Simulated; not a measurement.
# In2SbAs: further runs on a relaxed guess

The task, for In2SbAs: see whether it has a gap, which orbitals make up the states near it and how charge is shared, tighten the relaxation and test it by its phonons.

Method: DFT PBE, scalar-relativistic, plane waves, PAW.

1 further run of the same task is left out (it didn't finish).

## Step 1: The starting structure

It takes space group P-4m2 (No. 115, tetragonal). Conventional cell: a = 4.533 Å, b = 4.533 Å, c = 6.417 Å, α = 90.00°, β = 90.00°, γ = 90.00°. In (site symmetry 2mm) has 2 As at 2.72 Å and 2 Sb at 2.84 Å as nearest neighbours. Around Sb (site symmetry -4m2) lie 4 In at 2.84 Å. Around As (site symmetry -4m2) lie 4 In at 2.72 Å.

Coordinates:

```
CELL_PARAMETERS angstrom
4.53261 0.00000 0.00000
0.00000 4.53261 0.00000
0.00000 0.00000 6.41732
ATOMIC_POSITIONS crystal
In 0.50000 0.00000 0.76646
In 0.00000 0.50000 0.23354
Sb 0.00000 0.00000 0.50000
As 0.50000 0.50000 0.00000
```

It is the end of an earlier relaxation with the same method, from a generated guess; it is a trial structure. At a tolerance of 0.05 Å it has space group P-4m2 (No. 115); it has 32.96 Å³/atom, an uncorrected energy of -0.16 eV/atom over the elements.

## Step 2: Bands, states and charges

input.yaml reads:

```yaml
crystal:
  lattice:
    - [4.5326092, 0.0, 0.0]
    - [0.0, 4.5326092, 0.0]
    - [0.0, 0.0, 6.4173243]
  atoms:
    - { symbol: In, position: [0.5, 0.0, 0.766457] }
    - { symbol: In, position: [0.0, 0.5, 0.233543] }
    - { symbol: Sb, position: [0.0, 0.0, 0.5] }
    - { symbol: As, position: [0.5, 0.5, 0.0] }
basis:
  ecutwfc: 420
kpoints:
  mp_grid: { grid: [10, 10, 8] }
  band_path:
    path:
      - [[0.0, 0.0, 0.0], [0.0, 0.5, 0.0], [0.5, 0.5, 0.0], [0.0, 0.0, 0.0], [0.0, 0.0, 0.5], [0.0, 0.5, 0.5], [0.5, 0.5, 0.5], [0.0, 0.0, 0.5]]
      - [[0.0, 0.5, 0.0], [0.0, 0.5, 0.5]]
      - [[0.5, 0.5, 0.0], [0.5, 0.5, 0.5]]
    npoints: 14
hamiltonian:
  xc: pbe
scf:
  occupations: { method: gaussian, width: 0.1 }
  n_extra_bands: 10
output:
  forces: true
  stress: true
  eigenvalues: true
  populations: true
  dos: { projected: true, de: 0.02, nscf_kmesh: { grid: [12, 12, 10] } }
  bader: true
  write_density: true
  write_potential: true
  elf: true
  volumetric_format: npy
```

The run is started by

```
$ dft run input.yaml --threads 1 --pin off --max-ram 3072MiB --backend cpu --events-out ev --progress --plain --runs-dir out
```

The log of the run:

```text
Warning: RAYON_NUM_THREADS=1 ignored (pool sized by the plan → 1); use --threads N
scf.n_extra_bands = 10 over 28 filled bands (N_el = 56.0): the run solves 38 bands
Engine: dft, aarch64-unknown-linux-gnu
Pseudopotentials: kind: paw
Pseudopotential: In, paw, valence charge 13, recommended cutoff 420 eV (normal), In.paw
Pseudopotential: Sb, paw, valence charge 15, recommended cutoff 420 eV (normal), Sb.paw
Pseudopotential: As, paw, valence charge 15, recommended cutoff 420 eV (normal), As.paw
Functional definition: PBE
  parameter kappa = 0.804
  parameter beta = 0.06672455060314922
  exchange = pbe_x(kappa = kappa, mu = beta*pi^2/3)
  correlation = pbe_c(beta = beta)
Crystal: 4 atoms, lattice volume = 131.841 Å³
Basis set: ecut = 420 eV, 2541 PW (Γ), exchange–correlation on 64×64×90 points (8 copies of the dense FFT grid, shifted against one another)
Bands: 38, of which v1, the nominal top of the filled ones, is band 28 counted from 1 (27 counted from 0)
Symmetry: 8 space group operations
Space group: P-4m2 (ITA 115), of the structure as read, at distance tolerance 5.1e-5 Å
k-points: 105 of 800 (time reversal used)
Non-local potential: In, projectors of the file, l = 0: 2, l = 1: 2, l = 2: 2, l = 3: 2
Non-local potential: Sb, projectors of the file, l = 0: 2, l = 1: 2, l = 2: 2, l = 3: 2
Non-local potential: As, projectors of the file, l = 0: 2, l = 1: 2, l = 2: 3, l = 3: 1
PAW form: soft (Blöchl's): semilocal exchange-correlation on the pseudo side does not see the compensation charge
PAW one-centre angular grid: In, 590 points (default); XC on 64 Gauss nodes
PAW one-centre angular grid: Sb, 590 points (default); XC on 64 Gauss nodes
PAW one-centre angular grid: As, 590 points (default); XC on 64 Gauss nodes
Initial density: superposition of atomic densities (neutral atoms: chi_scale 0, normalization atom), corrected by the library's trained network
Initial wavefunctions: pseudopotential atomic-orbital guess
Functional: x = pbe(κ = 0.804, μ = 0.2195149727645171), c = pbe(β = 0.06672455060314922)
SCF iter   1: F=—  HF=-22536.977319 eV  |F-HF|=—  |Δ(HF+E_count)|=         —  Δρ=2.22e-3  dr2=1.46e-2  ethr=1.77e-3  ⟨swp⟩=8.9  Hψ=19218  notcnv=0  defer=84
preconditioner: auto → Resta (q_TF=auto, 2.365 Å⁻¹)  ε∞=2.7  [insulator: Δε(μ)=0.169 eV  Ē_g=14.799 eV  σ=0.100 eV  W_gap=0.71  n_scr=28 (ndim 8)  ℏωp=19.4 eV  f_vac=0.124  D(μ)=0.07/eV (n_scr^D=0)  ε∞_Penn≈2.7]
SCF iter   2: F=—  HF=-22536.971010 eV  |F-HF|=—  |Δ(HF+E_count)|=   6.31e-3  Δρ=1.06e-3  dr2=2.57e-3  ethr=2.61e-5  ⟨swp⟩=2.0  Hψ=6489  notcnv=0  defer=101
SCF iter   3: F=—  HF=-22536.970779 eV  |F-HF|=—  |Δ(HF+E_count)|=   2.31e-4  Δρ=3.42e-4  dr2=3.49e-4  ethr=4.59e-6  ⟨swp⟩=2.0  Hψ=5505  notcnv=0  defer=101
SCF iter   4: F=—  HF=-22536.970928 eV  |F-HF|=—  |Δ(HF+E_count)|=   1.49e-4  Δρ=1.66e-4  dr2=5.70e-5  ethr=6.23e-7  ⟨swp⟩=2.0  Hψ=4456  notcnv=0  defer=101
SCF iter   5: F=—  HF=-22536.971022 eV  |F-HF|=—  |Δ(HF+E_count)|=   9.42e-5  Δρ=5.22e-5  dr2=4.17e-6  ethr=1.02e-7  ⟨swp⟩=2.0  Hψ=5509  notcnv=0  defer=101
SCF iter   6: F=—  HF=-22536.971023 eV  |F-HF|=—  |Δ(HF+E_count)|=   1.04e-6  Δρ=1.98e-5  dr2=5.91e-7  ethr=7.45e-9  ⟨swp⟩=2.0  Hψ=6550  notcnv=0  defer=101
SCF iter   7: F=-22536.971024 eV  HF=-22536.971024 eV  |F-HF|=1.03e-7  |Δ(HF+E_count)|=   9.35e-7  Δρ=5.16e-6  dr2=3.14e-8  ethr=1.79e-10  ⟨swp⟩=15.1  Hψ=32243  notcnv=0
SCF 1 converged in 7 iterations: F = -22536.971024 eV  dr2 = 3.14e-8
NSCF: frozen V_eff on 129 k-points
NSCF: frozen V_eff on 168 k-points
SCF converged after 7 iterations
Free energy (F): -22536.971024 eV
Harris-Foulkes:  -22536.971024 eV  (|F-HF|=1.03e-7)
Internal energy: -22536.970708 eV  (E = F + TS)
E sigma→0 (E₀):  -22536.970866 eV
Entropy (-TS):   -0.000316 eV (-0.079 meV/atom)
Fermi energy:    6.848928 eV
--- Per-component energies (eV) ---
  E_band       = -614.697745
  E_kinetic    = 794.287205
  E_local      = -6680.145546  (includes V_loc(G=0)·N_el)
  E_nonlocal   = 426.405911
  E_hartree    = 3044.339078
  E_xc         = -646.826948
  E_vxc        = -372.198368  (∫ρ·V_xc dr)
  E_paw        = -14721.752689  (= ΣΔE_a)
  E_vpaw       = -871.728258  (= ΣTr[D̂ρ^β])
  E_aug_tail   = 0.000058  (compensation charges beyond the density's cutoff)
  E_ewald      = -4753.277777
  E_smearing   = -0.000316  (= −TS)
  E_closure    = -0.000000  (closes the sum)
  Σ components = -22536.971024   (vs F -22536.971024, Δ=0.00e0)
--- Forces (eV/Å), atoms counted from 1 ---
  atom   1  In    -0.00000000     0.00000000    -0.00097954
  atom   2  In    -0.00000000     0.00000000     0.00097954
  atom   3  Sb     0.00000000     0.00000000     0.00000000
  atom   4  As     0.00000000     0.00000000     0.00000000
  max |Σ_I F_I| component: 2.34e-17 eV/Å
--- Stress (GPa, compression-positive) ---
        0.016263       0.000000      -0.000000
        0.000000       0.016263       0.000000
       -0.000000       0.000000       0.014389
  P = ⅓ Tr σ = 0.0156 GPa (0.156 kbar)
--- Band table (eV; the first three rows and the last of 105) ---
  k-point 0: bands = ["-28.3819", "-28.3761", "-28.3714", "-28.3714", "-28.3637", "-21.5567", "-21.5567", "-21.5475", "-21.5461", "-21.5325", "-7.7372", "-7.6408", "-7.6408", "-7.6373", "-7.5911", "-7.5911", "-7.5803", "-7.5603", "-7.5576", "-7.5454", "-4.2991", "-2.2524", "1.1647", "4.6229", "4.6229", "6.0625", "6.7261", "6.7965", "6.7965", "8.3859", "8.4206", "10.1495", "10.1495", "10.1588", "13.0578", "14.8877", "14.8877", "15.2527"]
  k-point 1: bands = ["-28.3819", "-28.3761", "-28.3714", "-28.3714", "-28.3637", "-21.5567", "-21.5567", "-21.5475", "-21.5461", "-21.5325", "-7.7344", "-7.6408", "-7.6392", "-7.6392", "-7.5928", "-7.5928", "-7.5797", "-7.5607", "-7.5574", "-7.5457", "-4.2661", "-2.3473", "1.3261", "4.6704", "4.6704", "5.4892", "6.6615", "6.6615", "7.2666", "8.3546", "8.5777", "9.9891", "10.3437", "10.3437", "13.3510", "14.5937", "14.5937", "14.7454"]
  k-point 2: bands = ["-28.3819", "-28.3761", "-28.3714", "-28.3714", "-28.3637", "-21.5567", "-21.5567", "-21.5475", "-21.5461", "-21.5325", "-7.7267", "-7.6501", "-7.6347", "-7.6347", "-7.5976", "-7.5976", "-7.5779", "-7.5622", "-7.5567", "-7.5464", "-4.1763", "-2.5714", "1.7540", "4.6886", "4.8067", "4.8067", "6.3415", "6.3415", "7.8889", "8.5128", "8.8002", "9.6642", "10.8432", "10.8432", "13.7491", "13.9235", "13.9235", "14.0306"]
  k-point 104: bands = ["-28.3815", "-28.3761", "-28.3715", "-28.3715", "-28.3636", "-21.5573", "-21.5573", "-21.5445", "-21.5440", "-21.5335", "-7.7414", "-7.7010", "-7.6268", "-7.5962", "-7.5962", "-7.5921", "-7.5656", "-7.5656", "-7.5551", "-7.5551", "-3.1290", "-1.6244", "1.2567", "1.2567", "4.1204", "4.1204", "4.2259", "4.2389", "10.2365", "10.2365", "10.7071", "10.9917", "11.0495", "11.2579", "12.2579", "12.2579", "15.4881", "15.4881"]
--- Löwdin populations: 4 sites ---
  site symbol       q [e]
     0     In     12.8751
     1     In     12.8751
     2     Sb     14.9494
     3     As     15.2262
  spilling = 0.001326 (of n_electrons = 56.000000)
--- Bader charges: 4 sites ---
  site symbol  charge [e]  shift [e]
     0     In      0.5932     0.0006
     1     In      0.5932     0.0006
     2     Sb     -0.4727     0.0003
     3     As     -0.7137     0.0010
  estimated error of the sums over rays = 3.5e-4 e
```

It took 2.7 min on 1 thread of Arm Neoverse V2, shared host; peak memory 0.8 GiB.

Site by site:

```csv
atom,Löwdin electrons,Bader charge (e),Bader volume (Å³)
In1,12.88,+0.59,27.5
In2,12.88,+0.59,27.5
Sb3,14.95,-0.47,41.7
As4,15.23,-0.71,35.1
```

bands.tsv at the labelled points (eV, zero at the Fermi level; the bands nearest the Fermi level):

```
point  band 25  band 26  band 27  band 28  band 29  band 30  band 31  band 32
    Γ    -2.23    -0.79    -0.12    -0.05    -0.05     1.54     1.57     3.30
    X    -2.67    -2.57    -1.40    -0.70     1.66     2.41     4.17     4.21
    M    -2.28    -2.17    -2.17    -2.05     1.31     1.56     1.56     1.56
    Γ    -2.23    -0.79    -0.12    -0.05    -0.05     1.54     1.57     3.30
    Z    -1.72    -1.72    -1.05    -1.05     1.58     1.83     2.23     2.76
    R    -1.36    -1.02    -1.00    -0.63     0.14     0.83     3.97     3.98
    A    -2.73    -2.73    -2.62    -2.61     3.39     3.39     3.86     4.14
    Z    -1.72    -1.72    -1.05    -1.05     1.58     1.83     2.23     2.76
    X    -2.67    -2.57    -1.40    -0.70     1.66     2.41     4.17     4.21
    R    -1.36    -1.02    -1.00    -0.63     0.14     0.83     3.97     3.98
    M    -2.28    -2.17    -2.17    -2.05     1.31     1.56     1.56     1.56
    A    -2.73    -2.73    -2.62    -2.61     3.39     3.39     3.86     4.14
```

Counts of states by energy window (eV from the Fermi level), total and by projection:

```
from  to  total  In 5s  In 5p  Sb 5p  As 4p
  -8  -7   0.00   0.00   0.00   0.00   0.00
  -7  -6   0.00   0.00   0.00   0.00   0.00
  -6  -5   2.44   1.18   0.13   0.49   0.53
  -5  -4   0.99   0.39   0.07   0.19   0.22
  -4  -3   0.48   0.14   0.06   0.06   0.15
  -3  -2   3.40   0.12   1.15   0.89   1.15
  -2  -1   3.39   0.07   0.95   1.11   1.19
  -1   0   1.30   0.01   0.29   0.66   0.33
   0   1   0.31   0.09   0.08   0.04   0.06
   1   2   2.13   0.53   0.60   0.30   0.37
   2   3   2.43   0.50   0.78   0.41   0.34
   3   4   2.98   0.17   1.66   0.34   0.33
   4   5   3.34   0.10   1.77   0.39   0.38
   5   6   2.55   0.07   1.13   0.32   0.24
```

Below -8 eV lie 44 or so more states.

Density in a lattice plane of the grid's cell (edges 4.53 and 6.42 Å, at 0.000 of the third edge), which holds In and Sb.

Ten even steps from '0' (0.01 e/Å³) to '9' (21.88 e/Å³):
```
0000000000000000
0000000000000000
0000000111000000
0000001343100000
0000001454100000
0000000222000000
0000000000000000
1000000000000000
5310000000000013
9610000000000016
5310000000000013
1000000000000000
0000000000000000
0000000000000000
0000000000000000
0000000000000000
0000000000000000
0000000000000000
0000000000000000
0000000000000000
```
Columns run along the first of these edges and rows up along the second, over one cell in 16 and 20 even steps from the bottom left corner. Atoms in the plane (fractional): In at (0.50, 0.77), Sb at (0.00, 0.50).

ELF in the same plane.

Ten even steps from ' ' (0.00) to '@' (0.64):
```
      ..::--------------::..    
    ..::------======------::..  
....::----====::..::====----::..
--======--==::      ::==--======
######**----..      ..----**####
%%%%@@%%++----..  ..----++%%@@%%
++**##@@%%==----------==%%@@##**
::--++##@@##==------==##@@##++--
    ::++%%@@**==--==**@@%%++::  
    ..++##@@**==--==**@@##++..  
    ::++##%%++::..::++%%##++::  
::--++**####--..  ..--####**++--
++****####++::      ::++####****
%%%%%%##++::..      ..::++##%%%%
##**++==::..          ..::==++**
----::..                  ..::--
....                          ..
                                
            ..........          
        ..::::------::::..      
```
Columns run along the first of these edges and rows up along the second, over one cell in 16 and 20 even steps from the bottom left corner. Atoms in the plane (fractional): In at (0.50, 0.77), Sb at (0.00, 0.50).

Both are smooth fields of the valence electrons: close to the nuclei they are not physical.

Outside the cores ELF peaks at 0.75 on the As–In line, 1.1 Å from As; 0.67 on the Sb–In line, 1.3 Å from Sb.

(Continued in part 2 of 3.)
